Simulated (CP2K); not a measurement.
**CH5Ge− (SMILES [CH3][GeH2-]) at PM6**

Aim: the vertical electron affinity of CH5Ge− at PM6, from 2 runs. 

The calculation is run with CP2K 2026.2.

3 further runs of the same task are left out: 2 that didn't finish, 1 set aside as unsound or not needed.

**1. The structure to begin with**

CH5Ge− has 7 atoms, charge -1, and is taken as a singlet. SMILES: `[CH3][GeH2-]`. The shape comes from GFN2-xTB, which is rough for such elements, and wasn't checked as a minimum.

Bond lengths: C1–Ge2 2.070 Å, C1–H3 1.097 Å, C1–H4 1.097 Å, C1–H5 1.088 Å, Ge2–H6 1.726 Å, Ge2–H7 1.726 Å. Angles: C1–Ge2–H6 92.4°, C1–Ge2–H7 92.4°, Ge2–C1–H3 110.6°, Ge2–C1–H4 110.7°, Ge2–C1–H5 114.1°, H6–Ge2–H7 89.0°, H3–C1–H4 106.5°, H3–C1–H5 107.3°, H4–C1–H5 107.3°.

**2. Energy and gradient at PM6**

run.inp

```
&GLOBAL
   PROJECT_NAME run
   RUN_TYPE ENERGY_FORCE
   PRINT_LEVEL MEDIUM
&END GLOBAL
&FORCE_EVAL
   METHOD Quickstep
   &DFT
      CHARGE -1
      MULTIPLICITY 1
      ! Quickstep
      &QS
         METHOD PM6
         EPS_DEFAULT 1.0E-10
         &SE
            &COULOMB
               CUTOFF [angstrom] 50
               RC_RANGE [angstrom] 0
            &END COULOMB
            &EXCHANGE
               CUTOFF [angstrom] 50
               RC_RANGE [angstrom] 0
            &END EXCHANGE
         &END SE
      &END QS
      ! isolated system
      &POISSON
         PERIODIC NONE
         POISSON_SOLVER ANALYTIC
      &END POISSON
      ! SCF settings
      &SCF
         SCF_GUESS ATOMIC
         EPS_SCF 1.0E-06
         MAX_SCF 80
         ADDED_MOS 8
         &DIAGONALIZATION
            ALGORITHM STANDARD
         &END DIAGONALIZATION
         &MIXING
            METHOD DIRECT_P_MIXING
            ALPHA 0.4
         &END MIXING
      &END SCF
      &PRINT
         &MOMENTS
            PERIODIC F
            REFERENCE COM
            MAX_MOMENT 1
         &END MOMENTS
         &MO ON
            ENERGIES T
            OCCUPATION_NUMBERS T
            NDIGITS 6
            &EACH
               QS_SCF 0
            &END EACH
            ADD_LAST NUMERIC
         &END MO
         &HIRSHFELD OFF
         &END HIRSHFELD
      &END PRINT
   &END DFT
   &SUBSYS
      ! box in angstrom
      &CELL
         ABC [angstrom] 18.8 19.5 18.2
         PERIODIC NONE
      &END CELL
      &COORD
         C     -0.242010    -0.755470    -0.159790
         Ge     0.485740     0.767880     1.037310
         H     -1.174740    -1.158890     0.252200
         H      0.467980    -1.590230    -0.197850
         H     -0.444830    -0.456510    -1.186420
         H     -0.676800     1.893620     0.436940
         H      1.584660     1.299600    -0.182390
      &END COORD
      &TOPOLOGY
         &CENTER_COORDINATES
         &END CENTER_COORDINATES
      &END TOPOLOGY
   &END SUBSYS
   &PRINT
      &FORCES ON
      &END FORCES
   &END PRINT
&END FORCE_EVAL
```

Launch:

```
$ OMP_NUM_THREADS=1 cp2k.psmp run.inp > run.out
```

Log (excerpt; [...] marks lines left out):

```text
CP2K| version string:                                       CP2K version 2026.2
[...]
 GLOBAL| Method name                                                        CP2K
[...]
 GLOBAL| Run type                                                   ENERGY_FORCE
[...]
 *** WARNING in qs_environment.F:2210 :: More added MOs requested than     ***
 *** available. The full set of unoccupied MOs will be used. Use           ***
 *** 'ADDED_MOS -1' to always use all available MOs and to get rid of this ***
[...]
                             - Atoms:                                          7
[...]
                             - Spherical basis functions:                     13
[...]
 Number of electrons:                                                         14
[...]
     1 P_Mix/Diag. 0.40E+00    0.0     0.76872980        -6.7470181413 -6.75E+00
[...]
    16 DIIS/Diag.  0.26E-06    0.0     0.00000063        -9.9207409604 -7.47E-12
  *** SCF run converged in    16 steps ***
  Core-core repulsion energy [eV]:                            426.29416539710843
  Core Hamiltonian energy [eV]:                              -432.46642920818158
  Two-electron integral energy [eV]:                         -527.56965320525421
  Electronic energy [eV]:                                    -696.25125581080863
  Total energy [eV]:                                         -269.95709041370026
  Atomic reference energy [eV]:                               270.69732910862859
  Heat of formation [kcal/mol]:                                17.07031118389473
[...]
 SE_DIPOLE| Moment [Debye]          1.12376972       0.21593650       3.89663264
 SE_DIPOLE| Derivative [a.u.]       0.00000000       0.00000000       0.00000000
 ENERGY| Total FORCE_EVAL ( QS ) energy [hartree]             -9.920740960356241
 FORCES| Atomic forces [hartree/bohr]
 FORCES|   Atom     x               y               z               |f|
 FORCES|      1  2.93217890E-03 -2.23799477E-03  1.29794189E-02   1.34933913E-02
 FORCES|      2 -1.67010319E-02  3.19078423E-02 -9.14393784E-02   9.82761150E-02
 FORCES|      3  4.43822382E-03  5.45240500E-03  1.87151523E-03   7.27524021E-03
 FORCES|      4  9.53170591E-05  6.58966593E-03  3.06615431E-03   7.26870584E-03
 FORCES|      5  2.95471109E-03  6.09262366E-03  4.93015279E-03   8.37596485E-03
 FORCES|      6  3.15585608E-02 -3.13824723E-02  2.65225498E-02   5.18097286E-02
 FORCES|      7 -2.52779598E-02 -1.64220699E-02  4.20695873E-02   5.17543216E-02
 FORCES| Sum     0.00000000E+00  1.17961196E-16  2.49800181E-16
 FORCES| Total atomic force                                       2.76251650E-16
[...]
```

Wall time 0.46 s (1 thread of Arm Neoverse N1, shared host); peak memory 0.13 GiB.

**3. Doublet [CH5Ge]2−, same level**

mol.inp

```
&GLOBAL
  PROJECT_NAME mol
  RUN_TYPE ENERGY_FORCE
  PRINT_LEVEL MEDIUM
&END GLOBAL

&FORCE_EVAL
  METHOD Quickstep
  &DFT
    CHARGE -2
    MULTIPLICITY 2
    LSD T
    &QS
      METHOD PM6
      EPS_DEFAULT 1.0E-10
      &SE
        &COULOMB
          CUTOFF [angstrom] 50
          RC_RANGE [angstrom] 0
        &END COULOMB
        &EXCHANGE
          CUTOFF [angstrom] 50
          RC_RANGE [angstrom] 0
        &END EXCHANGE
      &END SE
    &END QS
    &POISSON
      PERIODIC NONE
      POISSON_SOLVER ANALYTIC
    &END POISSON
    &SCF
      SCF_GUESS ATOMIC
      EPS_SCF 1.0E-06
      MAX_SCF 80
      ADDED_MOS 8
      &DIAGONALIZATION
        ALGORITHM STANDARD
      &END DIAGONALIZATION
      &MIXING
        METHOD DIRECT_P_MIXING
        ALPHA 0.4
      &END MIXING
    &END SCF
    &PRINT
      &MOMENTS
        PERIODIC F
        REFERENCE COM
        MAX_MOMENT 1
      &END MOMENTS
      &MO ON
        ENERGIES T
        OCCUPATION_NUMBERS T
        NDIGITS 6
        &EACH
          QS_SCF 0
        &END EACH
        ADD_LAST NUMERIC
      &END MO
      &HIRSHFELD OFF
      &END HIRSHFELD
    &END PRINT
  &END DFT
  &SUBSYS
    &CELL
      ABC 18.8 19.5 18.2
      PERIODIC NONE
    &END CELL
    &COORD
      C     -0.242010    -0.755470    -0.159790
      Ge     0.485740     0.767880     1.037310
      H     -1.174740    -1.158890     0.252200
      H      0.467980    -1.590230    -0.197850
      H     -0.444830    -0.456510    -1.186420
      H     -0.676800     1.893620     0.436940
      H      1.584660     1.299600    -0.182390
    &END COORD
    &TOPOLOGY
      &CENTER_COORDINATES
      &END CENTER_COORDINATES
    &END TOPOLOGY
  &END SUBSYS
  &PRINT
    &FORCES ON
    &END FORCES
  &END PRINT
&END FORCE_EVAL
```

Launch:

```
$ OMP_NUM_THREADS=1 cp2k.psmp -i mol.inp -o mol.out
```

Log (excerpt; [...] marks lines left out):

```text
CP2K| version string:                                       CP2K version 2026.2
[...]
 GLOBAL| Method name                                                        CP2K
[...]
 GLOBAL| Run type                                                   ENERGY_FORCE
[...]
                             - Atoms:                                          7
[...]
                             - Spherical basis functions:                     13
[...]
 Number of electrons:                                                          8
[...]
     1 P_Mix/Diag. 0.40E+00    0.0     0.39745219        -6.6168147062 -6.62E+00
[...]
    76 DIIS/Diag.  0.11E-06    0.0     0.00000065        -9.6680660378  4.36E-09
  *** SCF run converged in    76 steps ***
  Core-core repulsion energy [eV]:                            426.29416539710843
  Core Hamiltonian energy [eV]:                              -445.35376301289989
  Two-electron integral energy [eV]:                         -488.04371697609230
  Electronic energy [eV]:                                    -689.37562150094607
  Total energy [eV]:                                         -263.08145610383758
  Atomic reference energy [eV]:                               270.69732910862859
  Heat of formation [kcal/mol]:                               175.62621762348357
[...]
 SE_DIPOLE| Moment [Debye]          1.73168063       2.57049456       3.86419695
 SE_DIPOLE| Derivative [a.u.]       0.00000000       0.00000000       0.00000000
 ENERGY| Total FORCE_EVAL ( QS ) energy [hartree]             -9.668066037754242
 FORCES| Atomic forces [hartree/bohr]
 FORCES|   Atom     x               y               z               |f|
 FORCES|      1  3.90281695E-03 -2.50543822E-03  1.66259745E-02   1.72607134E-02
 FORCES|      2 -1.74287980E-02 -1.63697318E-02 -4.78297043E-02   5.34734675E-02
 FORCES|      3  3.86991282E-03  6.33334750E-03  2.41380313E-03   7.80473967E-03
 FORCES|      4  1.17914973E-03  7.02264248E-03  3.14640940E-03   7.78510075E-03
 FORCES|      5  3.49876760E-03  8.12883340E-03  4.96802787E-03   1.01489215E-02
 FORCES|      6  1.93240332E-02 -5.70852065E-03  5.74196137E-03   2.09517442E-02
 FORCES|      7 -1.43458823E-02  3.09886724E-03  1.49335281E-02   2.09384235E-02
 FORCES| Sum     1.11022302E-16  2.77555756E-17  1.49186219E-16
 FORCES| Total atomic force                                       1.88023540E-16
[...]
```

Run time: 0.66 s. Hardware: 1 thread of Arm Neoverse N1, shared host; peak memory 0.13 GiB.

**4. Outcome**

Level: PM6.

| quantity | value |
| --- | --- |
| singlet CH5Ge−: total energy | -9.92074 Eh |
| singlet CH5Ge−: HOMO energy | -2.56 eV |
| singlet CH5Ge−: LUMO energy | 6.62 eV |
| singlet CH5Ge−: HOMO–LUMO gap | 9.18 eV |
| singlet CH5Ge−: heat of formation at this unrelaxed shape | 17.1 kcal/mol |
| singlet CH5Ge−: largest force on an atom | 5.054 eV/Å |
| doublet [CH5Ge]2−: total energy | -9.66807 Eh |
| doublet [CH5Ge]2−: HOMO energy (highest over α and β) | 6.51 eV |
| doublet [CH5Ge]2−: LUMO energy (lowest over α and β) | 11.76 eV |
| doublet [CH5Ge]2−: heat of formation at this unrelaxed shape | 175.6 kcal/mol |
| doublet [CH5Ge]2−: largest force on an atom | 2.750 eV/Å |
| vertical electron affinity (to the doublet dianion) | -6.876 eV |

In words: The dianion lies 6.88 eV (159 kcal/mol) above the anion: the electron isn't bound at this level. The largest force (singlet CH5Ge−) is 5.05 eV/Å: the shape isn't a stationary point for this species at this level. The HOMO (doublet [CH5Ge]2−) lies at positive energy, 6.51 eV: the electron is unbound at this level or held by a compact basis; values depend on the basis.
